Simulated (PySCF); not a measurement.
# C7H8O: a tour of settings, part 2 of 2

PySCF 2.14.0. Atoms count from 0. The steps go on from the part before.

## 5. Indirect couplings: wB97X-D/6-31G-J

The job: settings as JSON, then the geometry in Å.

```
{"job": {"kind": "j", "xc": "wB97X-D", "basis": "6-31G-J"}, "charge": 0, "multiplicity": 1}
C      2.425348     1.907634     0.091097
C      1.618356     1.018520     0.128621
C      0.684939    -0.029844     0.170367
C     -0.647833     0.050187     0.231023
C     -1.511923     1.256526     0.274646
C     -1.214229    -1.339394     0.255175
O     -0.104987    -2.220375     0.182506
C      1.103059    -1.476906     0.152361
H      3.125071     2.688107     0.057306
H     -2.205352     1.256349    -0.566471
H     -0.903496     2.156472     0.235455
H     -2.102233     1.264053     1.191127
H     -1.780505    -1.533805     1.178637
H     -1.883573    -1.525741    -0.597305
H      1.669542    -1.730481    -0.754322
H      1.720217    -1.732357     1.025848
```

Level: wB97X-D/6-31G-J indirect spin-spin coupling, non-relativistic, gas phase.

The log of the run:

```text
coarse grid: 13648 points
cycle   1  E = -346.5188711699  dE =  1.662e+00  |g| = 5.984e-01  |ddm| = 4.788e+00
cycle   2  E = -346.5149796617  dE =  3.892e-03  |g| = 6.873e-01  |ddm| = 2.086e+00
cycle   3  E = -346.5975937028  dE = -8.261e-02  |g| = 4.684e-02  |ddm| = 9.583e-01
cycle   4  E = -346.5979693705  dE = -3.757e-04  |g| = 3.336e-02  |ddm| = 1.441e-01
cycle   5  E = -346.5982189621  dE = -2.496e-04  |g| = 1.107e-02  |ddm| = 4.972e-02
cycle   6  E = -346.5982475112  dE = -2.855e-05  |g| = 2.228e-03  |ddm| = 1.435e-02
cycle   7  E = -346.5982490270  dE = -1.516e-06  |g| = 6.116e-04  |ddm| = 5.225e-03
final grid: 132640 points
cycle   8  E = -346.5289964922  dE = -3.684e-04  |g| = 8.215e-03  |ddm| = 9.241e-02
cycle   9  E = -346.5290000635  dE = -3.571e-06  |g| = 6.266e-03  |ddm| = 2.241e-02
cycle  10  E = -346.5290072486  dE = -7.185e-06  |g| = 1.598e-03  |ddm| = 1.070e-02
cycle  11  E = -346.5290076760  dE = -4.274e-07  |g| = 4.779e-04  |ddm| = 2.066e-03
cycle  12  E = -346.5290077225  dE = -4.649e-08  |g| = 1.284e-04  |ddm| = 7.941e-04
cycle  13  E = -346.5290077259  dE = -3.416e-09  |g| = 5.628e-05  |ddm| = 2.017e-04
cycle  14  E = -346.5290077267  dE = -8.203e-10  |g| = 7.756e-06  |ddm| = 7.969e-05
converged SCF energy = -346.5290077267

Indirect spin-spin couplings (Hz)
  i      j    bonds     total        FC       PSO       DSO        SD
  0 C    1 C    1    187.423   180.585     6.705     0.132         -
  0 C    2 C    2     15.569    16.261    -0.581    -0.111         -
  0 C    3 C    3      1.770     2.791    -0.955    -0.065         -
  0 C    4 C    4     -0.485    -0.468     0.011    -0.028         -
  0 C    5 C    4      0.326     0.233     0.164    -0.071         -
  0 C    7 C    3      2.016     2.055     0.010    -0.049         -
  0 C    8 H    1    245.594   246.691    -1.679     0.581         -
  0 C    9 H    5      1.069     1.200     0.071    -0.202         -
  0 C   11 H    5      1.111     1.241     0.069    -0.198         -
  0 C   12 H    5      1.266     1.390     0.139    -0.264         -
  0 C   13 H    5      1.238     1.363     0.140    -0.265         -
  0 C   14 H    4     -0.931    -0.883     0.096    -0.144         -
  0 C   15 H    4     -0.955    -0.909     0.101    -0.148         -
  1 C    2 C    1     98.951   101.038    -2.393     0.306         -
  1 C    3 C    2      2.406     2.053     0.345     0.009         -
  1 C    4 C    3      3.070     3.090    -0.041     0.021         -
  1 C    5 C    3      6.323     6.301     0.084    -0.062         -
  1 C    6 O    3      0.118     0.049     0.035     0.034         -
  1 C    7 C    2      7.008     6.928     0.048     0.032         -
  1 C    8 H    2     50.345    46.941     4.547    -1.143         -
  1 C    9 H    4     -3.401    -3.331     0.085    -0.155         -
  1 C   11 H    4     -3.504    -3.437     0.082    -0.149         -
  1 C   12 H    4     -3.665    -3.540     0.147    -0.272         -
  1 C   13 H    4     -3.570    -3.442     0.147    -0.275         -
  1 C   14 H    3      2.465     2.389     0.015     0.062         -
  1 C   15 H    3      2.457     2.386     0.016     0.056         -
  2 C    3 C    1     74.502    83.357    -9.182     0.327         -
  2 C    4 C    2      2.063     2.385    -0.309    -0.013         -
  2 C    5 C    2      7.338     7.392    -0.097     0.044         -
  2 C    6 O    2      1.155     0.760     0.419    -0.023         -
  2 C    7 C    1     38.700    39.538    -1.145     0.307         -
  2 C    8 H    3      4.244     4.701    -0.041    -0.415         -
  2 C    9 H    3      5.792     5.990     0.077    -0.276         -
  2 C   10 H    3      4.592     4.855    -0.402     0.139         -
  2 C   11 H    3      5.749     5.946     0.072    -0.269         -
  2 C   12 H    3      4.482     4.760     0.011    -0.289         -
  2 C   13 H    3      4.637     4.917     0.018    -0.298         -
  2 C   14 H    2     -4.928    -4.939    -0.038     0.049         -
  2 C   15 H    2     -4.947    -4.966    -0.035     0.055         -
  3 C    4 C    1     42.038    43.022    -1.230     0.246         -
  3 C    5 C    1     34.323    35.661    -1.637     0.299         -
  3 C    6 O    2      1.674     1.254     0.440    -0.019         -
  3 C    7 C    2      4.855     4.946    -0.127     0.036         -
  3 C    8 H    4     -3.022    -2.474    -0.282    -0.266         -
  3 C    9 H    2     -8.361    -8.353    -0.013     0.005         -
  3 C   10 H    2     -5.622    -5.308    -0.316     0.003         -
  3 C   11 H    2     -8.525    -8.527    -0.005     0.007         -
  3 C   12 H    2     -5.128    -5.064    -0.100     0.036         -
  3 C   13 H    2     -5.165    -5.093    -0.105     0.033         -
  3 C   14 H    3      4.223     4.524     0.011    -0.312         -
  3 C   15 H    3      4.096     4.393     0.002    -0.299         -
  4 C    5 C    2      5.860     5.991    -0.138     0.007         -
  4 C    6 O    3      0.403     0.258     0.105     0.040         -
  4 C    7 C    3      3.154     3.205     0.022    -0.073         -
  4 C    8 H    5      0.363     0.499     0.027    -0.163         -
  4 C    9 H    1    118.775   116.701     1.296     0.778         -
  4 C   10 H    1    122.312   120.359     1.159     0.794         -
  4 C   11 H    1    118.501   116.424     1.299     0.778         -
  4 C   12 H    3      1.407     1.395     0.043    -0.031         -
  4 C   13 H    3      1.441     1.427     0.041    -0.027         -
  4 C   14 H    4     -1.584    -1.422     0.146    -0.308         -
  4 C   15 H    4     -1.634    -1.476     0.145    -0.304         -
  5 C    6 O    1     31.602    32.522    -0.765    -0.155         -
  5 C    7 C    2      0.787     1.266    -0.472    -0.007         -
  5 C    8 H    5      0.577     0.711     0.115    -0.249         -
  5 C    9 H    3      2.250     2.174     0.015     0.060         -
  5 C   10 H    3      8.732     8.933     0.164    -0.365         -
  5 C   11 H    3      2.178     2.107     0.017     0.054         -
  5 C   12 H    1    138.082   136.632     0.320     1.129         -
  5 C   13 H    1    139.080   137.634     0.317     1.128         -
  5 C   14 H    3      0.901     1.232     0.084    -0.415         -
  5 C   15 H    3      0.229     0.548     0.074    -0.393         -
  6 O    7 C    1     31.301    32.242    -0.786    -0.155         -
  6 O   10 H    4      0.252     0.162    -0.088     0.178         -
  6 O   12 H    2     -9.601    -9.031    -0.620     0.049         -
  6 O   13 H    2    -10.083    -9.503    -0.627     0.046         -
  6 O   14 H    2    -10.106    -9.544    -0.611     0.049         -
  6 O   15 H    2     -9.545    -8.996    -0.600     0.051         -
  7 C    8 H    4     -1.854    -1.685     0.056    -0.225         -
  7 C    9 H    4     -1.776    -1.630     0.132    -0.277         -
  7 C   10 H    4     -0.595    -0.477     0.135    -0.253         -
  7 C   11 H    4     -1.834    -1.690     0.130    -0.274         -
  7 C   12 H    3      0.192     0.526     0.061    -0.395         -
  7 C   13 H    3      0.777     1.122     0.070    -0.415         -
  7 C   14 H    1    142.174   140.784     0.272     1.118         -
  7 C   15 H    1    141.525   140.130     0.276     1.119         -
  8 H    9 H    6     -2.019    -1.464     0.237    -0.792         -
  8 H   10 H    6     -0.319    -0.060    -0.121    -0.138         -
  8 H   11 H    6     -2.064    -1.512     0.233    -0.785         -
  8 H   12 H    6     -2.224    -1.631     0.314    -0.908         -
  8 H   13 H    6     -2.188    -1.594     0.315    -0.909         -
  8 H   14 H    5      0.415     0.968     0.186    -0.739         -
  8 H   15 H    5      0.440     0.998     0.191    -0.749         -
  9 H   10 H    2    -14.877   -13.522     1.027    -2.382         -
  9 H   11 H    2    -20.536   -19.410     1.186    -2.312         -
  9 H   12 H    4     -3.026    -2.722     0.244    -0.549         -
  9 H   13 H    4     -2.503    -3.031    -0.467     0.995         -
  9 H   14 H    5      4.006     4.535     0.359    -0.888         -
  9 H   15 H    5      2.512     3.297     0.582    -1.367         -
 10 H   11 H    2    -15.017   -13.671     1.030    -2.377         -
 10 H   12 H    4     -1.431    -0.626     0.592    -1.397         -
 10 H   13 H    4     -1.393    -0.595     0.587    -1.386         -
 10 H   14 H    5     -0.287     0.259     0.445    -0.991         -
 10 H   15 H    5     -0.253     0.293     0.446    -0.992         -
 11 H   12 H    4     -2.682    -3.188    -0.456     0.962         -
 11 H   13 H    4     -3.066    -2.758     0.247    -0.555         -
 11 H   14 H    5      2.524     3.311     0.583    -1.370         -
 11 H   15 H    5      4.247     4.756     0.344    -0.852         -
 12 H   13 H    2    -16.993   -16.212     0.933    -1.714         -
 12 H   14 H    4      6.464     7.896     0.833    -2.265         -
 12 H   15 H    4      4.788     5.496     0.263    -0.972         -
 13 H   14 H    4      4.024     4.803     0.309    -1.088         -
 13 H   15 H    4      6.533     7.965     0.833    -2.265         -
 14 H   15 H    2    -14.517   -13.765     0.999    -1.751         -
```

It took 29 s on 1 thread of Arm Neoverse V1, shared host; peak memory 0.8 GiB.

Key values: J(C0,H8) 245.6 Hz, J(C0,C1) 187.4 Hz, J(C7,H14) 141.8 Hz (means over like pairs).

## 6. NMR shieldings: KT2/MINI

The job: settings as JSON, then the geometry in Å.

```
{"job": {"kind": "nmr", "xc": "KT2", "basis": "MINI", "pop": false, "scf": {"max_cycle": 78}}, "charge": 0, "multiplicity": 1}
C      1.283009     1.009138     0.048190
C      0.856110     0.538797     0.068041
C      0.362333    -0.015787     0.090124
C     -0.342704     0.026549     0.122211
C     -0.799807     0.664702     0.145288
C     -0.642327    -0.708539     0.134988
O     -0.055538    -1.174578     0.096546
C      0.583518    -0.781283     0.080599
H      1.653163     1.422009     0.030315
H     -1.166631     0.664609    -0.299663
H     -0.477949     1.140774     0.124556
H     -1.112081     0.668684     0.630106
H     -0.941887    -0.811383     0.623499
H     -0.996410    -0.807117    -0.315974
H      0.883188    -0.915424    -0.399036
H      0.909995    -0.916417     0.542674
```

With the program's defaults for keys left out, this is: GIAO KT2/MINI NMR shielding, non-relativistic, gas phase.

The log of the run:

```text
final grid: 132640 points
cycle   1  E = -328.0421834992  dE =  3.055e+01  |g| = 1.493e+00  |ddm| = 1.699e+01
cycle   2  E = -328.1995521343  dE = -1.574e-01  |g| = 1.118e+00  |ddm| = 9.447e+00
cycle   3  E = -328.4427384136  dE = -2.432e-01  |g| = 1.020e-01  |ddm| = 3.741e+00
cycle   4  E = -328.4452089072  dE = -2.470e-03  |g| = 1.348e-02  |ddm| = 3.590e-01
cycle   5  E = -328.4452477705  dE = -3.886e-05  |g| = 3.550e-03  |ddm| = 7.145e-02
cycle   6  E = -328.4452504545  dE = -2.684e-06  |g| = 6.333e-04  |ddm| = 1.851e-02
cycle   7  E = -328.4452505383  dE = -8.380e-08  |g| = 8.514e-05  |ddm| = 2.845e-03
cycle   8  E = -328.4452505400  dE = -1.655e-09  |g| = 8.904e-06  |ddm| = 4.060e-04
cycle   9  E = -328.4452505400  dE = -2.035e-11  |g| = 6.630e-07  |ddm| = 4.185e-05
converged SCF energy = -328.4452505400

GIAO shielding tensors (ppm)
atom      isotropic    diamagn.    paramagn.     s11        s22        s33       span
  0 C      104.161     271.636    -167.475     15.400     34.388    262.696    247.296
  1 C      105.599     237.221    -131.622    -42.953     49.742    310.007    352.960
  2 C      146.241     192.555     -46.314     78.709    155.365    204.649    125.940
  3 C      125.869     183.962     -58.093     52.353     98.712    226.542    174.190
  4 C      166.991     239.542     -72.551    124.265    181.113    195.593     71.328
  5 C      114.976     226.341    -111.365     75.740    107.326    161.861     86.121
  6 O      500.490     419.441      81.049    216.868    577.877    706.726    489.857
  7 C      117.273     224.485    -107.213     77.970    109.856    163.992     86.023
  8 H       58.165      48.984       9.181     52.710     54.727     67.058     14.348
  9 H       63.101      34.886      28.215     54.484     60.418     74.401     19.916
 10 H       63.171      27.924      35.246     53.109     59.341     77.062     23.954
 11 H       63.096      42.046      21.050     54.581     60.329     74.377     19.797
 12 H       55.316      45.082      10.234     34.899     58.399     72.650     37.751
 13 H       55.329      35.873      19.455     34.962     58.262     72.762     37.800
 14 H       54.673      36.333      18.340     33.289     57.006     73.724     40.436
 15 H       54.674      45.297       9.376     33.245     57.171     73.605     40.360
```

Wall time 7.1 s (1 thread of Arm Neoverse V1, shared host); peak memory 0.44 GiB.

A normal end doesn't make this result sound: all coordinates were scaled by 0.529, as when Å and bohr are mixed up; the basis MINI is minimal. Its HOMO lies at -8.64 eV, against -6.39 eV in step 3 (X3LYP/pcSseg-1), a different level, so the two don't compare directly.

## 7. Run by run: spin-spin couplings

Couplings (Hz), each a mean over the pairs like the one named, with basis size and wall time:

```tsv
run	C0–H8	C0–C1	C7–H14	C5–H12	C4–H9	C1–C2	C2–C3	functions	time
OPBE/6-31G* in tetrahydrofuran	216.5	170.1	155.2	152.2	137.3	97.8	92.5	128	13 s
wB97X-D/6-31G-J	245.6	187.4	141.8	138.6	119.9	99.0	74.5	128	29 s
```

## 8. Outcome

This closing draws on all 2 parts.

```
                                                                      quantity                                            value
                                   largest coupling of the table (OPBE/6-31G*)                          1J(C,H) C0–H8, 216.5 Hz
                                13C shifts against TMS (X3LYP/pcSseg-1, water)   162.5, 119.5, 92.5, 88.7, 86.9, 80.9, 15.0 ppm
1H shifts against TMS (X3LYP/pcSseg-1, water, means over atoms taken as alike)                       5.19, 5.10, 3.25, 2.14 ppm
                                       shieldings of O (X3LYP/pcSseg-1, water)                                     O6 309.8 ppm
                                            lowest singlet (HCTH407/def2-SVPD)                      4.28 eV (290 nm), f = 0.077
                                       range of J(C0,H8), mean over like pairs                                216.5 to 245.6 Hz
                                                 property runs in this session  5, of which 0 failed and 1 gave unsound results
```

**Reading.** Single values in the summary come from the first sound run of each kind (OPBE/6-31G*; X3LYP/pcSseg-1; HCTH407/def2-SVPD), which need not be the best level. In the run at OPBE/6-31G*, the largest coupling of the table is C0–H8, 216.5 Hz, of which the Fermi-contact term gives 217.3 Hz. Couplings across rotatable bonds belong to this one conformer; where others are populated, the observed values are averages. At X3LYP/pcSseg-1: The widest tensor belongs to C1: span 299 ppm, with a paramagnetic part of -145 ppm. The first singlet state (HOMO→LUMO 0.74, HOMO−1→LUMO 0.25) lies at 4.28 eV and is bright. The coupling C0–H8, as a mean over pairs of its kind, runs from 216.5 Hz (OPBE/6-31G* in tetrahydrofuran) to 245.6 Hz (wB97X-D/6-31G-J). Couplings from bases without tight functions are rough.
